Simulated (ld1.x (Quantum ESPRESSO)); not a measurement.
# Pseudopotential generation for Rh: TM, LDA (PW92)

Do these settings give a usable potential? It is generated, then checked for transferability, scattering, ghosts and hardness.

The numbers are computed with ld1.x (Quantum ESPRESSO) 7.5 (LDA (PW92), scalar-relativistic, spin-unpolarised reference atom).

## (1) The design

The settings as typed:

```
element                 : rhodium (Rh, Z = 45)
type                    : norm-conserving Troullier–Martins (Kleinman–Bylander form)
frozen core             : [Kr]
valence charge          : 9
reference configuration : 4d8 5s1 5p0
partial waves           : 5s (bound): rc 2.00 bohr; 5p (bound, empty): rc 3.90 bohr; 4d (bound): rc 1.50 bohr
local potential         : all-electron potential smoothed inside 1.25 bohr (lloc = -1)
core correction         : a·sin(br)/r model core, default radius (core density twice the valence density)
```

The outer shells as boxes (Hund's rule for the drawing; the calculation is spin-unpolarised):

```
[Kr] core
4d [↑↓][↑↓][↑↓][↑ ][↑ ]
5s [↑ ]
5p [  ][  ][  ]
```

An earlier all-electron run gives the scale for the radii.

All-electron outer shells of the reference configuration (LDA (PW92), scalar-relativistic, ld1.x):

```tsv
shell	level (eV)	outermost node (bohr)	outermost maximum (bohr)
4s	-82.55	0.47	0.88
4p	-50.53	0.47	0.94
4d	-6.15	0.46	1.15
5s	-4.59	1.19	2.63
5p	-0.97	1.35	3.78
```

## (2) Generation

Rh.in reads:

```
 &input
   title='Rh', zed=45., rel=1, dft='PW', iswitch=3,
   config='[Kr] 4d8 5s1 5p0',
   nld=3, rlderiv=4.25, eminld=-2.0, emaxld=5.0, deld=0.02
 /
 &inputp
   pseudotype=2, tm=.true., lloc=-1, rcloc=1.25,
   nlcc=.true.,
   file_pseudopw='Rh.UPF', file_wfcaegen='ae.wfc', file_wfcncgen='nc.wfc', file_beta='beta', file_chi='chi'
 /
3
5S  1  0   1.00   0.00  2.00  2.00  0.0
5P  2  1   0.00   0.00  3.90  3.90  0.0
4D  3  2   8.00   0.00  1.50  1.50  0.0
 &test
   configts(1)='4d8 5s1 5p0'
 /
```

On the command line:

```console
ld1.x < Rh.in > Rh.out
```

What the program wrote to Rh.out (without the banner and most projector matrices):

```text
     Program LD1 v.7.5
     --------------------------- All-electron run ----------------------------

     Rh
     scalar relativistic calculation

     atomic number is 45.00
     dft =PW   lsd =0 sic =0 latt =0  beta=0.20 tr2=1.0E-14
     Exchange-correlation= PW
                           (   1   4   0   0   0   0   0)
     mesh =1233 r(mesh) =  98.82371 a.u. xmin = -7.00 dx = 0.01250
     1 Ry =  13.60569312 eV, c = 137.03599908

     n l     nl                  e(Ry)          e(Ha)          e(eV)
     1 0     1S 1( 2.00)     -1691.1345      -845.5672    -23009.0565
     2 0     2S 1( 2.00)      -245.2353      -122.6177     -3336.5969
     2 1     2P 1( 6.00)      -219.9331      -109.9665     -2992.3419
     3 0     3S 1( 2.00)       -43.7842       -21.8921      -595.7149
     3 1     3P 1( 6.00)       -35.4662       -17.7331      -482.5421
     4 0     4S 1( 2.00)        -6.0675        -3.0338       -82.5531
     4 1     4P 1( 6.00)        -3.7140        -1.8570       -50.5322
     3 2     3D 1(10.00)       -22.1223       -11.0611      -300.9891
     4 2     4D 1( 8.00)        -0.4517        -0.2259        -6.1460
     5 0     5S 1( 1.00)        -0.3370        -0.1685        -4.5855
     5 1     5P 1( 0.00)        -0.0711        -0.0356        -0.9675

     final scf error:  8.7E-15 reached in  27 iterations

     Etot =   -9559.002682 Ry,   -4779.501341 Ha, -130056.857051 eV

     Ekin =    9897.133564 Ry,    4948.566782 Ha,  134657.362064 eV
     Encl =  -23082.383796 Ry,  -11541.191898 Ha, -314051.830480 eV
     Eh   =    3893.903589 Ry,    1946.951795 Ha,   52979.257288 eV
     Exc  =    -267.656039 Ry,    -133.828019 Ha,   -3641.645923 eV

     normalization and overlap integrals

     s(1S/1S) =  1.000000  <r> =   0.0327  <r2> =    0.0014  r(max) =   0.0211
     s(2S/2S) =  1.000000  <r> =   0.1421  <r2> =    0.0238  r(max) =   0.1201
     s(2P/2P) =  1.000000  <r> =   0.1238  <r2> =    0.0187  r(max) =   0.0959
     s(3S/3S) =  1.000000  <r> =   0.3914  <r2> =    0.1753  r(max) =   0.3520
     s(3P/3P) =  1.000000  <r> =   0.3910  <r2> =    0.1777  r(max) =   0.3433
     s(4S/4S) =  1.000000  <r> =   0.9792  <r2> =    1.0880  r(max) =   0.8766
     s(4P/4P) =  1.000000  <r> =   1.0811  <r2> =    1.3427  r(max) =   0.9449
     s(3D/3D) =  1.000000  <r> =   0.3707  <r2> =    0.1643  r(max) =   0.2918
     s(4D/4D) =  1.000000  <r> =   1.5959  <r2> =    3.1907  r(max) =   1.1541
     s(5S/5S) =  1.000000  <r> =   3.2529  <r2> =   12.2553  r(max) =   2.6336
     s(5P/5P) =  1.000000  <r> =   5.0040  <r2> =   30.1142  r(max) =   3.7842

     ------------------------ End of All-electron run ------------------------

     --------------------- Generating NC pseudopotential ---------------------

      Generating local potential from pseudized AE potential:
      Matching radius rcloc =   1.2500

      Local pseudo, rcloc= 1.244 Estimated cut-off energy=    16.28 Ry

      Computing core charge for nlcc:

       r > 0.98 : true rho core
       r < 0.98 : rho core = a sin(br)/r    a=  13.90  b=   2.34

      Integrated core pseudo-charge :  10.18

      Wfc   5S  rcut= 2.000  Using Troullier-Martins method

      Wfc   5P  rcut= 3.929  Using Troullier-Martins method

      Wfc   4D  rcut= 1.482  Using Troullier-Martins method

     ------------------- End of pseudopotential generation -------------------

     [... the all-electron block is printed once more ...]


     Computing logarithmic derivative in   4.26144
     Computing logarithmic derivative in   4.26144
     Computing the partial wave expansion
     R is outside the sphere for l=    0 j= 0.00
     R is outside the sphere for l=    1 j= 0.00
     R is outside the sphere for l=    2 j= 0.00

     ---------------------- Testing the pseudopotential ----------------------

     Rh
     scalar relativistic calculation

     atomic number is 45.00   valence charge is  9.00
     dft =PW   lsd =0 sic =0 latt =0  beta=0.20 tr2=1.0E-14
     mesh =1233 r(mesh) =  98.82371 xmin = -7.00 dx = 0.01250

     n l     nl             e AE (Ry)        e PS (Ry)    De AE-PS (Ry)
     3 2     4D   1( 8.00)       -0.45172       -0.45173        0.00000
     1 0     5S   1( 1.00)       -0.33703       -0.33703       -0.00000
     2 1     5P   1( 0.00)       -0.07111       -0.07111        0.00000

     eps = 7.1E-15  iter =  5

     Etot =   -9559.002682 Ry,   -4779.501341 Ha, -130056.857051 eV
     Etotps =   -60.685575 Ry,     -30.342788 Ha,    -825.669316 eV

     Ekin =      43.161208 Ry,      21.580604 Ha,     587.238151 eV
     Encl =    -122.222548 Ry,     -61.111274 Ha,   -1662.922480 eV
     Ehrt =      42.424963 Ry,      21.212481 Ha,     577.221027 eV
     Ecxc =     -27.274860 Ry,     -13.637430 Ha,    -371.093381 eV
     (Ecc =     -15.510887 Ry,      -7.755443 Ha,    -211.036364 eV)
     Epseu=       3.225662 Ry,       1.612831 Ha,      43.887366 eV

     ---------------------- End of pseudopotential test ----------------------
```

Wall time 1.9 s (1 thread of Neoverse-V1, shared host). This counts the later configuration tests of the new file too.

All-electron and pseudo partial waves u(r) = r·R(r), from the program's wave files:

| r (bohr) | 4d AE | 4d PS | 5s AE | 5s PS |
| --- | --- | --- | --- | --- |
| 0.195 | -0.3914 | 0.0256 | 0.0703 | 0.0403 |
| 0.390 | -0.1865 | 0.1714 | 0.0934 | 0.0777 |
| 0.585 | 0.2978 | 0.4277 | -0.1815 | 0.1101 |
| 0.780 | 0.6419 | 0.6719 | -0.2729 | 0.1380 |
| 0.975 | 0.8019 | 0.8081 | -0.1842 | 0.1657 |
| 1.170 | 0.8359 | 0.8369 | -0.0178 | 0.2016 |
| 1.365 | 0.8021 | 0.8021 | 0.1562 | 0.2556 |
| 1.560 | 0.7377 | 0.7377 | 0.3066 | 0.3334 |
| 1.755 | 0.6630 | 0.6630 | 0.4236 | 0.4260 |
| 1.950 | 0.5881 | 0.5881 | 0.5080 | 0.5080 |
| 2.145 | 0.5179 | 0.5179 | 0.5638 | 0.5638 |
| 2.340 | 0.4541 | 0.4541 | 0.5963 | 0.5963 |
| 2.535 | 0.3972 | 0.3972 | 0.6106 | 0.6106 |
| 2.730 | 0.3470 | 0.3470 | 0.6106 | 0.6106 |
| 2.925 | 0.3029 | 0.3029 | 0.6001 | 0.6001 |
| 3.120 | 0.2643 | 0.2643 | 0.5818 | 0.5818 |
| 3.315 | 0.2306 | 0.2306 | 0.5581 | 0.5581 |
| 3.510 | 0.2012 | 0.2012 | 0.5307 | 0.5307 |
| 3.705 | 0.1756 | 0.1756 | 0.5010 | 0.5010 |
| 3.900 | 0.1532 | 0.1532 | 0.4701 | 0.4701 |
| 4.095 | 0.1337 | 0.1337 | 0.4388 | 0.4388 |
| 4.290 | 0.1167 | 0.1167 | 0.4078 | 0.4078 |
| 4.485 | 0.1019 | 0.1019 | 0.3775 | 0.3775 |
| 4.680 | 0.0889 | 0.0889 | 0.3483 | 0.3483 |
| 4.875 | 0.0776 | 0.0776 | 0.3204 | 0.3204 |
| 5.070 | 0.0677 | 0.0677 | 0.2939 | 0.2939 |

## (3) Configuration tests

Rh.test.in reads:

```
 &input
   title='Rh', zed=45., rel=1, dft='PW', iswitch=2,
   config='[Kr] 4d8 5s1 5p0'
 /
 &test
   file_pseudo='Rh.UPF', nconf=10,
   configts(1)='4d8 5s1 5p0',
   configts(2)='4d8 5s0 5p0',
   configts(3)='4d7 5s0 5p0',
   configts(4)='4d6 5s0 5p0',
   configts(5)='4d8 5s0.5 5p0',
   configts(6)='4d5 5s0 5p0',
   configts(7)='4d7 5s2 5p0',
   configts(8)='4d8 5s0 5p1',
   configts(9)='4d8 5s1 5p0', lsdts(9)=1,
   configts(10)='4d8 5s0 5p0', lsdts(10)=1
 /
```

On the command line:

```console
ld1.x < Rh.test.in > Rh.test.out
```

Rh.test.out, the pseudopotential blocks, each with the warnings that came before it:

```text
     ---------------------- Testing the pseudopotential ----------------------

     Rh
     scalar relativistic calculation

     atomic number is 45.00   valence charge is  9.00
     dft =PW   lsd =0 sic =0 latt =0  beta=0.20 tr2=1.0E-14
     mesh =1233 r(mesh) =  98.82371 xmin = -7.00 dx = 0.01250

     n l     nl             e AE (Ry)        e PS (Ry)    De AE-PS (Ry)
     3 2     4D   1( 8.00)       -0.45172       -0.45173        0.00000
     1 0     5S   1( 1.00)       -0.33703       -0.33703       -0.00000
     2 1     5P   1( 0.00)       -0.07111       -0.07111        0.00000

     eps = 6.0E-17  iter =  6

     Etot =   -9559.002682 Ry,   -4779.501341 Ha, -130056.857051 eV
     Etotps =   -60.685575 Ry,     -30.342787 Ha,    -825.669309 eV

     Ekin =      43.161209 Ry,      21.580605 Ha,     587.238167 eV
     Encl =    -122.222549 Ry,     -61.111274 Ha,   -1662.922491 eV
     Ehrt =      42.424963 Ry,      21.212482 Ha,     577.221029 eV
     Ecxc =     -27.274860 Ry,     -13.637430 Ha,    -371.093382 eV
     (Ecc =     -15.510887 Ry,      -7.755443 Ha,    -211.036364 eV)
     Epseu=       3.225662 Ry,       1.612831 Ha,      43.887367 eV

     ---------------------- End of pseudopotential test ----------------------

     ---------------------- Testing the pseudopotential ----------------------

     Rh
     [...]
     n l     nl             e AE (Ry)        e PS (Ry)    De AE-PS (Ry)
     3 2     4D   1( 8.00)       -1.01787       -1.01657       -0.00129
     1 0     5S   1( 0.00)       -0.81653       -0.81813        0.00160
     2 1     5P   1( 0.00)       -0.46537       -0.46755        0.00218

     eps = 2.3E-17  iter =  7

     Etot =   -9558.430602 Ry,   -4779.215301 Ha, -130049.073508 eV
     Etotps =   -60.112766 Ry,     -30.056383 Ha,    -817.875844 eV
     dEtot_ae =       0.572080 Ry
     dEtot_ps =       0.572809 Ry,   Delta E=      -0.000729 Ry

     [...]
     ---------------------- End of pseudopotential test ----------------------

     Warning: n=2, l=1 expected 0 nodes, found 1
     ---------------------- Testing the pseudopotential ----------------------

     Rh
     [...]
     n l     nl             e AE (Ry)        e PS (Ry)    De AE-PS (Ry)
     3 2     4D   1( 7.00)       -1.91017       -1.91824        0.00807  !
     1 0     5S   1( 0.00)       -1.46994       -1.47468        0.00475
     2 1     5P   1( 0.00)       -1.02336       -1.02336        0.00000

     eps = 3.0E-17  iter =  7

     Etot =   -9556.977687 Ry,   -4778.488843 Ha, -130029.305588 eV
     Etotps =   -58.657366 Ry,     -29.328683 Ha,    -798.074115 eV
     dEtot_ae =       2.024995 Ry
     dEtot_ps =       2.028209 Ry,   Delta E=      -0.003214 Ry

     [...]
     ---------------------- End of pseudopotential test ----------------------

     Warning: n=1, l=0 expected 0 nodes, found 1
     ---------------------- Testing the pseudopotential ----------------------

     Rh
     [...]
     n l     nl             e AE (Ry)        e PS (Ry)    De AE-PS (Ry)
     3 2     4D   1( 6.00)       -2.92028       -2.95100        0.03073  !
     1 0     5S   1( 0.00)       -2.20343       -2.35592        0.15249  !
     2 1     5P   1( 0.00)       -1.67138       -1.67138        0.00000

     eps = 4.8E-15  iter = 10

     Etot =   -9554.571454 Ry,   -4777.285727 Ha, -129996.567125 eV
     Etotps =   -56.232725 Ry,     -28.116362 Ha,    -765.085200 eV
     dEtot_ae =       4.431228 Ry
     dEtot_ps =       4.452850 Ry,   Delta E=      -0.021622 Ry

     [...]
     ---------------------- End of pseudopotential test ----------------------

     ---------------------- Testing the pseudopotential ----------------------

     Rh
     [...]
     n l     nl             e AE (Ry)        e PS (Ry)    De AE-PS (Ry)
     3 2     4D   1( 8.00)       -0.72379       -0.72302       -0.00078
     1 0     5S   1( 0.50)       -0.56988       -0.57041        0.00053
     2 1     5P   1( 0.00)       -0.25947       -0.26007        0.00060

     eps = 2.6E-16  iter =  7

     Etot =   -9558.776723 Ry,   -4779.388361 Ha, -130053.782723 eV
     Etotps =   -60.459452 Ry,     -30.229726 Ha,    -822.592752 eV
     dEtot_ae =       0.225959 Ry
     dEtot_ps =       0.226123 Ry,   Delta E=      -0.000164 Ry

     [...]
     ---------------------- End of pseudopotential test ----------------------

     ---------------------- Testing the pseudopotential ----------------------

     Rh
     [...]
     n l     nl             e AE (Ry)        e PS (Ry)    De AE-PS (Ry)
     3 2     4D   1( 5.00)       -4.02705       -4.09525        0.06820  !
     1 0     5S   1( 0.00)       -3.00400       -3.00400        0.00000
     2 1     5P   1( 0.00)       -2.39350       -2.39350        0.00000

     eps = 2.9E-17  iter =  7

     Etot =   -9551.105574 Ry,   -4775.552787 Ha, -129949.411425 eV
     Etotps =   -52.718261 Ry,     -26.359131 Ha,    -717.268484 eV
     dEtot_ae =       7.897108 Ry
     dEtot_ps =       7.967314 Ry,   Delta E=      -0.070206 Ry

     [...]
     ---------------------- End of pseudopotential test ----------------------

     ---------------------- Testing the pseudopotential ----------------------

     Rh
     [...]
     n l     nl             e AE (Ry)        e PS (Ry)    De AE-PS (Ry)
     3 2     4D   1( 7.00)       -0.64942       -0.65478        0.00536  !
     1 0     5S   1( 2.00)       -0.40942       -0.40732       -0.00210
     2 1     5P   1( 0.00)       -0.10682       -0.10510       -0.00172

     eps = 2.4E-15  iter =  7

     Etot =   -9558.827136 Ry,   -4779.413568 Ha, -130054.468622 eV
     Etotps =   -60.506557 Ry,     -30.253278 Ha,    -823.233644 eV
     dEtot_ae =       0.175546 Ry
     dEtot_ps =       0.179018 Ry,   Delta E=      -0.003472 Ry

     [...]
     ---------------------- End of pseudopotential test ----------------------

     ---------------------- Testing the pseudopotential ----------------------

     Rh
     [...]
     n l     nl             e AE (Ry)        e PS (Ry)    De AE-PS (Ry)
     3 2     4D   1( 8.00)       -0.57401       -0.57302       -0.00098
     1 0     5S   1( 0.00)       -0.42294       -0.42279       -0.00015
     2 1     5P   1( 1.00)       -0.13778       -0.13785        0.00008

     eps = 1.6E-15  iter =  9

     Etot =   -9558.728203 Ry,   -4779.364101 Ha, -130053.122572 eV
     Etotps =   -60.411133 Ry,     -30.205566 Ha,    -821.935332 eV
     dEtot_ae =       0.274479 Ry
     dEtot_ps =       0.274442 Ry,   Delta E=       0.000037 Ry

     [...]
     ---------------------- End of pseudopotential test ----------------------

     ---------------------- Testing the pseudopotential ----------------------

     Rh
     [...]
     n l     nl             e AE (Ry)        e PS (Ry)    De AE-PS (Ry)
     3 2     4D   1( 5.00)       -0.49026       -0.49145        0.00119
     1 0     5S   1( 1.00)       -0.36599       -0.36619        0.00020
     2 1     5P   1( 0.00)       -0.08705       -0.08712        0.00007
     3 2     4D   2( 3.00)       -0.39062       -0.38840       -0.00222
     1 0     5S   2( 0.00)       -0.28965       -0.28914       -0.00051
     2 1     5P   2( 0.00)       -0.04361       -0.04343       -0.00017

     eps = 4.7E-15  iter = 13

     Etot =   -9559.071211 Ry,   -4779.535606 Ha, -130057.789442 eV
     Etotps =   -60.756005 Ry,     -30.378003 Ha,    -826.627564 eV
     dEtot_ae =      -0.068529 Ry
     dEtot_ps =      -0.070430 Ry,   Delta E=       0.001901 Ry

     [...]
     ---------------------- End of pseudopotential test ----------------------

     ---------------------- Testing the pseudopotential ----------------------

     Rh
     [...]
     n l     nl             e AE (Ry)        e PS (Ry)    De AE-PS (Ry)
     3 2     4D   1( 5.00)       -1.05690       -1.05676       -0.00014
     1 0     5S   1( 0.00)       -0.83454       -0.83685        0.00231
     2 1     5P   1( 0.00)       -0.47574       -0.47862        0.00287
     3 2     4D   2( 3.00)       -0.96975       -0.96665       -0.00311
     1 0     5S   2( 0.00)       -0.79441       -0.79527        0.00086
     2 1     5P   2( 0.00)       -0.45256       -0.45409        0.00153

     eps = 7.1E-15  iter = 11

     Etot =   -9558.474109 Ry,   -4779.237054 Ha, -130049.665445 eV
     Etotps =   -60.157772 Ry,     -30.078886 Ha,    -818.488179 eV
     dEtot_ae =       0.528573 Ry
     dEtot_ps =       0.527803 Ry,   Delta E=       0.000770 Ry

     [...]
     ---------------------- End of pseudopotential test ----------------------
```

Excitation and ionisation energies from 4d8 5s1 5p0, with the error of the potential. Spin-polarised rows fill open shells by Hund's rule and count from the unpolarised reference. A star marks tests that logged a warning.

```csv
valence configuration,charge,ΔE all-electron (eV),error AE − PS (meV)
4d8 5s0 5p0,+1,7.784,-9.9
4d7 5s0 5p0 *,+2,27.551,-44
4d6 5s0 5p0 *,+3,60.290,-294
4d8 5s0.5 5p0,+0.5,3.074,-2.2
4d5 5s0 5p0,+4,107.446,-955
4d7 5s2 5p0,0,2.388,-47
4d8 5s0 5p1,0,3.734,+0.5
4d8 5s1 5p0 (spin-polarised),0,-0.932,+26
4d8 5s0 5p0 (spin-polarised),+1,7.192,+10
```

## (4) Does it scatter like the atom?

Taken from the files of the generation run. The phase is arctan(r·u′/u) with u = r·R, unwrapped, with energies in Ry. A pole is an energy at which the radial function vanishes at the test radius. The pseudo phase is shifted by a multiple of π to meet the all-electron one at the reference energy. Levels narrower than the energy grid can be missing from the poles. The last column is the largest difference on the grid between −1 and +1 Ry.

```tsv
channel	radius (bohr)	reference (Ry)	poles AE	poles PS	window around the reference with phases within 0.05 rad (Ry)	largest difference near zero (rad)
s	4.26	-0.34	-0.06, 2.65	-0.06, 1.83, 3.54	below 0.7	0.210
p	4.26	-0.07	0.50, 3.35	0.49, 2.75	below 1.2	0.015
d	4.26	-0.45	-0.43, 1.57, 4.71	-0.43, 1.56, 4.69	the whole range	0.001
```

Phases (rad) along the scan:

| E (Ry) | s AE | s PS | d AE | d PS |
| --- | --- | --- | --- | --- |
| -2.00 | 1.388 | 1.388 | 1.408 | 1.408 |
| -1.52 | 1.351 | 1.351 | 1.384 | 1.384 |
| -1.04 | 1.272 | 1.272 | 1.346 | 1.346 |
| -0.56 | 0.799 | 0.797 | 1.194 | 1.194 |
| -0.08 | -1.554 | -1.555 | -1.919 | -1.919 |
| 0.40 | -1.789 | -1.800 | -2.508 | -2.508 |
| 0.88 | -2.221 | -2.431 | -4.349 | -4.349 |
| 1.36 | -4.161 | -4.433 | -4.655 | -4.655 |
| 1.84 | -4.558 | -4.717 | -4.774 | -4.775 |
| 2.32 | -4.668 | -5.434 | -4.904 | -4.906 |
| 2.80 | -4.730 | -7.708 | -5.418 | -5.436 |
| 3.28 | -4.787 | -7.822 | -7.468 | -7.477 |
| 3.76 | -4.866 | -7.878 | -7.726 | -7.728 |
| 4.24 | -5.085 | -7.930 | -7.807 | -7.808 |
| 4.72 | -6.939 | -8.007 | -7.855 | -7.857 |

## (5) Plane-wave convergence, by spherical Bessel functions

This step uses the generator's waves and projectors in a separate script. Basis: spherical Bessel functions vanishing at 20 bohr, q² up to the cutoff; potential fixed at the reference.

All-electron valence levels (Ry): 5s -0.3370, 5p -0.0711, 4d -0.4517. The lowest levels of each channel (Ry) by cutoff; the last column sums, over occupied levels, occupation times the distance from the level at 400 Ry. A positive value at high cutoff is not a bound level.

| cutoff (Ry) | s #1 | s #2 | p #1 | p #2 | d #1 | f #1 | Σ f·Δε (mRy) |
| --- | --- | --- | --- | --- | --- | --- | --- |
| 8 | -2.6342 | -0.2996 | -0.0711 | 0.0537 | 0.0499 | 0.1114 | 4050.4 |
| 12 | -6.0730 | -0.3264 | -0.1657 | -0.0710 | 0.0091 | 0.1114 | 3697.6 |
| 18 | -9.0707 | -0.3354 | -1.8962 | -0.0711 | -0.1483 | 0.1114 | 2429.3 |
| 25 | -10.3136 | -0.3359 | -3.2054 | -0.0711 | -0.2801 | 0.1114 | 1374.3 |
| 35 | -11.1320 | -0.3366 | -4.1353 | -0.0711 | -0.4013 | 0.1114 | 404.0 |
| 40 | -11.3339 | -0.3368 | -4.3151 | -0.0711 | -0.4289 | 0.1114 | 183.2 |
| 50 | -11.5343 | -0.3368 | -4.5779 | -0.0711 | -0.4473 | 0.1114 | 35.5 |
| 60 | -11.6108 | -0.3370 | -4.6682 | -0.0711 | -0.4509 | 0.1114 | 6.5 |
| 80 | -11.6468 | -0.3370 | -4.7209 | -0.0711 | -0.4516 | 0.1114 | 0.7 |
| 100 | -11.6499 | -0.3370 | -4.7274 | -0.0711 | -0.4517 | 0.1114 | 0.4 |
| 400 | -11.6509 | -0.3370 | -4.7283 | -0.0711 | -0.4517 | 0.1114 | 0.0 |

The sum stays within 10 mRy from 60 Ry and within 1 mRy from 80 Ry. The sum leaves out empty levels, which can need more. Ghost test: ghost states, bound below the all-electron valence or empty levels of the same l: s at -158.5 eV, p at -64.3 eV.

## (6) Results

| quantity | value |
| --- | --- |
| cutoffs for 10 and 1 mRy, occupied levels | 60 Ry and 80 Ry |
| bound ghosts | s at -158.52 eV, p at -64.33 eV |
| largest test error (AE − PS), unpolarised tests | -955 meV, for 4d5 5s0 5p0 |
| largest phase difference near zero energy, channels read | 0.210 rad |

What this shows: It has a bound ghost (s, p), a state that the atom doesn't have, and that rules the file out. The worst unpolarised test, 4d5 5s0 5p0, is off by 955 meV on 107.4 eV; by total energies transferability rates as poor. That test lies far up in energy; among those under 40 eV, nearer to bonding, the largest error is 47 meV. The potential is of middling hardness: the looser tolerance needs 60 Ry. The slowest occupied level is 4d: taken alone it needs 60 Ry to come within 1 mRy, against 30 Ry for 5s. Near zero energy the largest phase difference among the channels read is 0.21 rad, in the s channel. The pseudo curves have a pole with no partner nearby in the atom's: s at 1.83 Ry. At positive energy that is a spurious or a displaced resonance. These are tests on the free atom; a crystal test is still owed.
